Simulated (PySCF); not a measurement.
# C4H5F3O: a tour of settings

Which settings matter for C4H5F3O (`FC(F)(F)[C@@H]1CCO1`)?

Programs: PySCF 2.14.0, with density-fitted response routines of our own. Each step states its level of theory. These are calculated values for one molecule, in the gas phase or a continuum, unless marked as measured. Atoms count from 0, in the outputs and in this text.

1 further run of the same task is left out (it didn't finish). Runs told in other sessions of the task aren't counted.

## 1. The starting structure

13 atoms, charge 0, multiplicity 1; geometry from: GFN2-xTB.

Bonds of the start (Å): F0–C1 1.33, C1–F2 1.35, C1–F3 1.34, C1–C4 1.53, C4–C5 1.53, C5–C6 1.53, C6–O7 1.44, O7–C4 1.42, C4–H8 1.10, C5–H9 1.09, C5–H10 1.09, C6–H11 1.09, C6–H12 1.09.

## 2. NMR shieldings: BP86/Sadlej pVTZ

Job settings and geometry (Å):

```
{"job": {"kind": "nmr", "xc": "BP86", "basis": "Sadlej pVTZ", "pop": false, "scf": {"aux": "def2-universal-jkfit"}}, "charge": 0, "multiplicity": 1}
F      2.470874    -0.013555     1.068540
C      1.606947    -0.224044     0.073009
F      2.018505    -1.333115    -0.569607
F      1.740569     0.788236    -0.789819
C      0.167686    -0.392594     0.561644
C     -0.872881    -0.424054    -0.562772
C     -1.344405     0.906066     0.036690
O     -0.365946     0.812404     1.084008
H      0.157846    -1.214235     1.287359
H     -1.583235    -1.242068    -0.495077
H     -0.464000    -0.366181    -1.567891
H     -1.178736     1.787612    -0.585932
H     -2.357611     0.916016     0.442119
```

Method: GIAO BP86/Sadlej pVTZ NMR shielding, non-relativistic, gas phase.

Command:

```
$ OMP_NUM_THREADS=1 python probes_run.py task.json out
```

This one command runs all jobs of the session in turn.

The log of the run:

```text
final grid: 117712 points
cycle   1  E = -530.1166551738  dE =  1.240e+00  |g| = 1.029e+00  |ddm| = 2.206e+01
cycle   2  E = -529.4306620280  dE =  6.860e-01  |g| = 2.226e+00  |ddm| = 6.881e+00
cycle   3  E = -530.2988727498  dE = -8.682e-01  |g| = 2.240e-01  |ddm| = 4.081e+00
cycle   4  E = -530.3063226702  dE = -7.450e-03  |g| = 1.248e-01  |ddm| = 1.183e+00
cycle   5  E = -530.3089631129  dE = -2.640e-03  |g| = 2.878e-02  |ddm| = 2.487e-01
cycle   6  E = -530.3091182005  dE = -1.551e-04  |g| = 9.750e-03  |ddm| = 1.297e-01
cycle   7  E = -530.3091387278  dE = -2.053e-05  |g| = 1.535e-03  |ddm| = 3.082e-02
cycle   8  E = -530.3091391061  dE = -3.783e-07  |g| = 5.973e-04  |ddm| = 3.845e-03
cycle   9  E = -530.3091391618  dE = -5.568e-08  |g| = 2.193e-04  |ddm| = 1.256e-03
cycle  10  E = -530.3091391699  dE = -8.052e-09  |g| = 5.662e-05  |ddm| = 5.702e-04
cycle  11  E = -530.3091391705  dE = -6.487e-10  |g| = 1.057e-05  |ddm| = 1.562e-04
converged SCF energy = -530.3091391705

GIAO shielding tensors (ppm)
atom      isotropic    diamagn.    paramagn.     s11        s22        s33       span
  0 F      259.746     443.585    -183.839    179.661    266.337    333.240    153.579
  1 C       49.480     315.494    -266.013     45.296     47.570     55.574     10.278
  2 F      259.548     447.661    -188.113    182.142    259.674    336.829    154.686
  3 F      270.022     453.914    -183.891    190.351    275.252    344.464    154.113
  4 C      106.985     229.140    -122.155     85.697     90.356    144.903     59.205
  5 C      169.716     210.955     -41.239    146.918    167.148    195.081     48.163
  6 C      118.777     221.630    -102.853     87.414     92.258    176.660     89.246
  7 O      296.635     342.289     -45.655    237.911    302.921    349.071    111.160
  8 H       26.535      34.903      -8.368     24.390     26.148     29.066      4.676
  9 H       28.888      24.414       4.474     26.217     27.180     33.267      7.050
 10 H       29.051      31.791      -2.740     26.501     28.495     32.157      5.656
 11 H       26.772      35.838      -9.066     23.709     25.284     31.324      7.615
 12 H       26.777      32.252      -5.475     23.901     25.286     31.144      7.243
```

Wall time 44 s (1 thread of Arm Neoverse V2, shared host); peak memory 0.64 GiB.

The references, computed at this level on geometries of the same kind, shield at (ppm): 1H TMS 32.07, 13C TMS 193.5, 19F CFCl3 149.9, 17O H2O 335.4. Their shielding less the atom's gives the shift. The references are single molecules in the gas phase, so shifts against H2O, NH3, PH3, H3PO4 or CFCl3 are not on the usual liquid scales and can be off by tens of ppm. Atoms listed in one row are averaged.

```csv
atoms,environment,σ (ppm),δ (ppm)
C1,CF3 carbon,49.5,144.1
C4,sp3 CH bonded to O,107.0,86.6
C6,sp3 CH2 bonded to O,118.8,74.8
C5,sp3 CH2 in a ring,169.7,23.8
H8,hydrogen on an sp3 CH bonded to O,26.53,5.54
H11,hydrogen on an sp3 CH2 bonded to O,26.77,5.30
H12,hydrogen on an sp3 CH2 bonded to O,26.78,5.30
H9,hydrogen on an sp3 CH2 in a ring,28.89,3.19
H10,hydrogen on an sp3 CH2 in a ring,29.05,3.02
"F0, F2, F3",fluorine of a CF3 group,263.1,-113.2
O7,ether oxygen,296.6,38.7
```

Ring of atoms C4, C5, C6, O7: NICS(0) 0.6, NICS(1) 2.5, NICS(1)zz 4.6 ppm (means of both faces). The ring holds saturated atoms, so no π current runs round it: these values come from its σ bonds, any local π bonds and neighbouring rings, and say nothing of aromaticity.

## 3. NMR shieldings: BLYP/6-31++G** in tetrahydrofuran

The job, as its differences from that of step 2:

```diff
@@ -1,2 +1,2 @@
-{"job": {"kind": "nmr", "xc": "BP86", "basis": "Sadlej pVTZ", "pop": false, "scf": {"aux": "def2-universal-jkfit"}}, "charge": 0, "multiplicity": 1}
+{"job": {"kind": "nmr", "xc": "BLYP", "basis": "6-31++G**", "solvent": "tetrahydrofuran", "pop": true}, "charge": 0, "multiplicity": 1}
 F      2.470874    -0.013555     1.068540
```

Method: GIAO BLYP/6-31++G** NMR shielding, non-relativistic, IEF-PCM tetrahydrofuran.

The log of the run:

```text
coarse grid: 11792 points
cycle   1  E = -529.9203107009  dE =  1.208e+00  |g| = 1.014e+00  |ddm| = 4.002e+00
cycle   2  E = -529.2964098283  dE =  6.239e-01  |g| = 2.134e+00  |ddm| = 6.081e+00
cycle   3  E = -530.1003788220  dE = -8.040e-01  |g| = 1.980e-01  |ddm| = 5.109e+00
cycle   4  E = -530.1062435189  dE = -5.865e-03  |g| = 1.116e-01  |ddm| = 4.069e-01
cycle   5  E = -530.1083986429  dE = -2.155e-03  |g| = 2.279e-02  |ddm| = 1.532e-01
cycle   6  E = -530.1084846019  dE = -8.596e-05  |g| = 9.499e-03  |ddm| = 7.359e-02
cycle   7  E = -530.1085049671  dE = -2.037e-05  |g| = 1.021e-03  |ddm| = 2.364e-02
cycle   8  E = -530.1085051127  dE = -1.456e-07  |g| = 5.383e-04  |ddm| = 1.941e-03
final grid: 117712 points
cycle   9  E = -530.0708278536  dE = -3.104e-05  |g| = 1.355e-02  |ddm| = 1.137e-01
cycle  10  E = -530.0707463760  dE =  8.148e-05  |g| = 2.508e-02  |ddm| = 5.023e-02
cycle  11  E = -530.0708626796  dE = -1.163e-04  |g| = 2.131e-03  |ddm| = 3.142e-02
cycle  12  E = -530.0708636140  dE = -9.345e-07  |g| = 4.374e-04  |ddm| = 5.294e-03
cycle  13  E = -530.0708636453  dE = -3.130e-08  |g| = 1.638e-04  |ddm| = 8.638e-04
cycle  14  E = -530.0708636505  dE = -5.212e-09  |g| = 2.371e-05  |ddm| = 2.267e-04
cycle  15  E = -530.0708636506  dE = -1.069e-10  |g| = 5.962e-06  |ddm| = 5.155e-05
converged SCF energy = -530.0708636506

GIAO shielding tensors (ppm)
atom      isotropic    diamagn.    paramagn.     s11        s22        s33       span
  0 F      267.885     468.913    -201.028    187.510    271.217    344.927    157.417
  1 C       56.769     246.805    -190.036     52.568     55.490     62.249      9.681
  2 F      266.785     471.515    -204.730    187.967    264.063    348.326    160.358
  3 F      276.805     470.377    -193.572    196.895    279.397    354.123    157.228
  4 C      108.754     251.648    -142.894     89.917     92.780    143.566     53.649
  5 C      165.897     243.938     -78.041    147.017    161.363    189.311     42.294
  6 C      118.237     246.092    -127.856     88.642     93.324    172.745     84.103
  7 O      296.425     386.712     -90.287    236.725    303.254    349.296    112.571
  8 H       26.459      28.748      -2.288     23.755     26.680     28.942      5.187
  9 H       28.731      28.432       0.299     25.981     27.113     33.099      7.118
 10 H       28.986      28.621       0.365     26.098     28.692     32.168      6.070
 11 H       26.600      28.801      -2.201     23.866     24.628     31.305      7.439
 12 H       26.778      28.974      -2.197     24.157     25.075     31.100      6.943
```

Run time: 16 s. Hardware: 1 thread of Arm Neoverse V2, shared host; peak memory 0.69 GiB.

This run: σ C1 56.8, C4 108.8, C6 118.2, C5 165.9, H8 26.46, H11 26.60 ppm.

## 4. J couplings: PBE0/aug-cc-pVDZ in chloroform

The job, as its differences from that of step 3:

```diff
@@ -1,2 +1,2 @@
-{"job": {"kind": "nmr", "xc": "BLYP", "basis": "6-31++G**", "solvent": "tetrahydrofuran", "pop": true}, "charge": 0, "multiplicity": 1}
+{"job": {"kind": "j", "xc": "PBE0", "basis": "aug-cc-pVDZ", "solvent": "chloroform", "scf": {"level_shift": 0.3}}, "charge": 0, "multiplicity": 1}
 F      2.470874    -0.013555     1.068540
```

Method: PBE0/aug-cc-pVDZ indirect spin-spin coupling, non-relativistic, IEF-PCM chloroform.

The log of the run:

```text
final grid: 117712 points
cycle   1  E = -529.4362987636  dE =  1.488e+00  |g| = 1.142e+00  |ddm| = 7.978e+00
cycle   2  E = -529.5046991211  dE = -6.840e-02  |g| = 1.098e+00  |ddm| = 3.289e+00
cycle   3  E = -529.6840941240  dE = -1.794e-01  |g| = 2.420e-01  |ddm| = 1.342e+00
cycle   4  E = -529.6948934461  dE = -1.080e-02  |g| = 4.910e-02  |ddm| = 4.194e-01
cycle   5  E = -529.6953774025  dE = -4.840e-04  |g| = 6.645e-03  |ddm| = 1.012e-01
cycle   6  E = -529.6953938046  dE = -1.640e-05  |g| = 3.712e-03  |ddm| = 2.577e-02
cycle   7  E = -529.6953973106  dE = -3.506e-06  |g| = 7.740e-04  |ddm| = 1.006e-02
cycle   8  E = -529.6953976511  dE = -3.405e-07  |g| = 2.943e-04  |ddm| = 4.009e-03
cycle   9  E = -529.6953977119  dE = -6.074e-08  |g| = 1.298e-04  |ddm| = 1.708e-03
cycle  10  E = -529.6953977239  dE = -1.201e-08  |g| = 4.969e-05  |ddm| = 7.557e-04
cycle  11  E = -529.6953977261  dE = -2.238e-09  |g| = 2.115e-05  |ddm| = 3.598e-04
cycle  12  E = -529.6953977265  dE = -4.318e-10  |g| = 1.064e-05  |ddm| = 1.747e-04
level shift removed, Fock matrix diagonalised once more
converged SCF energy = -529.6953977265

Indirect spin-spin couplings (Hz)
  i      j    bonds     total        FC       PSO       DSO        SD
  0 F    1 C    1   -244.459  -222.886   -29.094     1.551     5.970
  0 F    2 F    2    126.635   103.396   -18.669    -0.146    42.055
  0 F    3 F    2     96.891    95.974   -36.986    -0.087    37.989
  0 F    4 C    2     21.980    22.928    -2.204     0.188     1.068
  0 F    5 C    3      4.765     4.279     0.252    -0.321     0.555
  0 F    6 C    4     -0.200    -0.181     0.382    -0.297    -0.104
  0 F    7 O    3      1.838     0.880     0.964    -0.050     0.045
  0 F    8 H    3      0.585     0.632    -0.020     0.389    -0.416
  0 F    9 H    4      0.672     1.014     0.891    -1.386     0.153
  0 F   10 H    4     -1.991    -1.056     0.496    -1.376    -0.056
  0 F   12 H    5     -0.320     0.097     0.900    -1.296    -0.020
  1 C    2 F    1   -240.573  -222.849   -26.400     1.550     7.127
  1 C    3 F    1   -240.483  -218.462   -29.580     1.593     5.966
  1 C    4 C    1    129.849   130.591    -1.220     0.477         -
  1 C    5 C    2     -4.888    -4.842    -0.152     0.106         -
  1 C    6 C    3      2.089     2.079     0.004     0.007         -
  1 C    7 O    2     -2.237    -2.843     0.667    -0.061         -
  1 C    8 H    2      1.317     1.141    -0.280     0.456         -
  1 C    9 H    3      3.918     3.938     0.114    -0.135         -
  1 C   10 H    3      3.932     3.798    -0.316     0.451         -
  1 C   11 H    4     -0.427    -0.419    -0.021     0.013         -
  1 C   12 H    4      0.729     0.804     0.229    -0.304         -
  2 F    3 F    2    121.087    99.429   -19.842    -0.050    41.550
  2 F    4 C    2     31.581    34.226    -2.697     0.235    -0.183
  2 F    5 C    3      0.573     0.901    -0.410     0.096    -0.013
  2 F    7 O    3     -0.798    -0.548     1.311     0.181    -1.743
  2 F    8 H    3     -2.588    -2.196    -0.194     0.322    -0.519
  2 F    9 H    4     -0.526    -0.064    -0.012    -0.326    -0.125
  2 F   10 H    4      0.245     0.158    -0.644     0.931    -0.200
  2 F   11 H    5     -0.420    -0.191     0.849    -0.983    -0.095
  2 F   12 H    5     -0.184     0.195     0.899    -1.298     0.020
  3 F    4 C    2     25.786    25.682    -1.321     0.190     1.236
  3 F    5 C    3      0.915     1.295    -0.408     0.144    -0.116
  3 F    6 C    4      0.288     0.400    -0.103     0.076    -0.085
  3 F    7 O    3      1.378     0.193     1.198    -0.068     0.055
  3 F    8 H    3     17.085    18.154     0.916    -1.967    -0.018
  3 F    9 H    4     -0.153     0.288     0.951    -1.263    -0.130
  3 F   10 H    4      0.519     0.450    -1.233     1.489    -0.187
  3 F   11 H    5      0.349     0.437    -1.122     0.960     0.074
  3 F   12 H    5     -0.537     0.066     0.659    -1.203    -0.059
  4 C    5 C    1     72.831    71.980     0.539     0.312         -
  4 C    6 C    2    -13.623   -13.226    -0.473     0.076         -
  4 C    7 O    1      7.417     9.552    -1.960    -0.174         -
  4 C    8 H    1    159.232   158.417    -0.620     1.436         -
  4 C    9 H    2     -4.884    -5.006     0.087     0.035         -
  4 C   10 H    2     -5.618    -5.826     0.138     0.070         -
  4 C   11 H    3      1.758     2.038     0.019    -0.300         -
  4 C   12 H    3      2.805     3.083     0.073    -0.351         -
  5 C    6 C    1     75.388    74.319     0.819     0.250         -
  5 C    7 O    2     -4.193    -4.114    -0.064    -0.015         -
  5 C    8 H    2     -4.245    -4.332     0.169    -0.083         -
  5 C    9 H    1    136.208   134.868     0.376     0.964         -
  5 C   10 H    1    134.264   132.896     0.310     1.058         -
  5 C   11 H    2     -4.136    -4.233     0.228    -0.131         -
  5 C   12 H    2     -5.149    -5.249     0.265    -0.165         -
  6 C    7 O    1      6.290     9.752    -3.324    -0.139         -
  6 C    8 H    3      3.034     3.310     0.140    -0.416         -
  6 C    9 H    2     -5.027    -5.103     0.214    -0.138         -
  6 C   10 H    2     -4.844    -4.946     0.188    -0.086         -
  6 C   11 H    1    140.050   139.410    -0.372     1.012         -
  6 C   12 H    1    141.481   140.848    -0.341     0.974         -
  7 O    8 H    2     -4.522    -3.877    -0.687     0.041         -
  7 O    9 H    3     -0.278    -0.313    -0.174     0.209         -
  7 O   10 H    3     -0.183    -0.234    -0.165     0.217         -
  7 O   11 H    2     -3.864    -3.183    -0.751     0.069         -
  7 O   12 H    2     -4.220    -3.520    -0.783     0.083         -
  8 H    9 H    3      6.214     6.028    -0.210     0.396         -
  8 H   10 H    3      3.076     3.666     1.327    -1.917         -
  8 H   11 H    4     -0.392     0.387     1.694    -2.474         -
  8 H   12 H    4     -0.858    -0.512     0.794    -1.140         -
  9 H   10 H    2    -11.376   -10.962     1.684    -2.097         -
  9 H   11 H    3      4.482     5.177     1.573    -2.268         -
  9 H   12 H    3      6.305     6.182     0.028     0.096         -
 10 H   11 H    3      6.296     6.102    -0.182     0.375         -
 10 H   12 H    3      3.448     4.095     1.461    -2.107         -
 11 H   12 H    2     -6.377    -5.828     1.712    -2.261         -
```

It took 52 s on 1 thread of Arm Neoverse V2, shared host; peak memory 1.1 GiB.

The basis is not made for couplings: without tight functions at the nuclei these values are rough.

A choice of the couplings up to four bonds, sorted by the number of bonds, with means over like pairs; isotopes 13C, 19F, 1H, 17O:

```csv
pair,bonds,J (Hz),Fermi contact (Hz),dihedral (°)
F0–C1,1,-241.8,-221.4,–
C4–H8,1,159.2,158.4,–
C6–H12,1,141.5,140.8,–
C6–H11,1,140.1,139.4,–
C5–H9,1,136.2,134.9,–
C5–H10,1,134.3,132.9,–
C1–C4,1,129.8,130.6,–
C5–C6,1,75.4,74.3,–
C4–C5,1,72.8,72.0,–
F0–F2,2,114.9,99.6,–
F0–C4,2,26.4,27.6,–
C4–C6,2,-13.6,-13.2,–
H9–H10,2,-11.4,-11.0,–
H11–H12,2,-6.4,-5.8,–
C4–H10,2,-5.6,-5.8,–
C5–H12,2,-5.1,-5.2,–
C6–H9,2,-5.0,-5.1,–
C1–C5,2,-4.9,-4.8,–
H9–H12,3,6.3,6.2,-2
H10–H11,3,6.3,6.1,-3
H8–H9,3,6.2,6.0,4
F0–H8,3,5.0,5.5,–
H9–H11,3,4.5,5.2,-133
C1–H10,3,3.9,3.8,2
C1–H9,3,3.9,3.9,131
H10–H12,3,3.4,4.1,128
H8–H10,3,3.1,3.7,-125
```

Means hide unlike values in this fixed geometry: F0–H8 from -2.6 to 17.1 Hz. They hold only if the pairs exchange fast.

The spin-dipole term was solved for some atoms only; pairs without it lack that part.

The response was solved for the nuclei of C, F, H alone, so couplings that need other nuclei can be missing.

Quadrupole couplings from the field gradients of the same density:

```csv
atom,isotope,eQq/h (MHz),η
O7,17O,10.9,0.82
```

Joined with the shifts from before (BP86/Sadlej pVTZ, unscaled), the couplings predict the line list below for 400 MHz.

1H NMR δ 5.54 (dqd, J = 6.2, 5.0, 3.1 Hz, 1H), 5.30 (m, 1H), 5.30 (m, 1H), 3.19 (m, 1H), 3.02 (m, 1H).

(Part 1 of 2 ends here.)
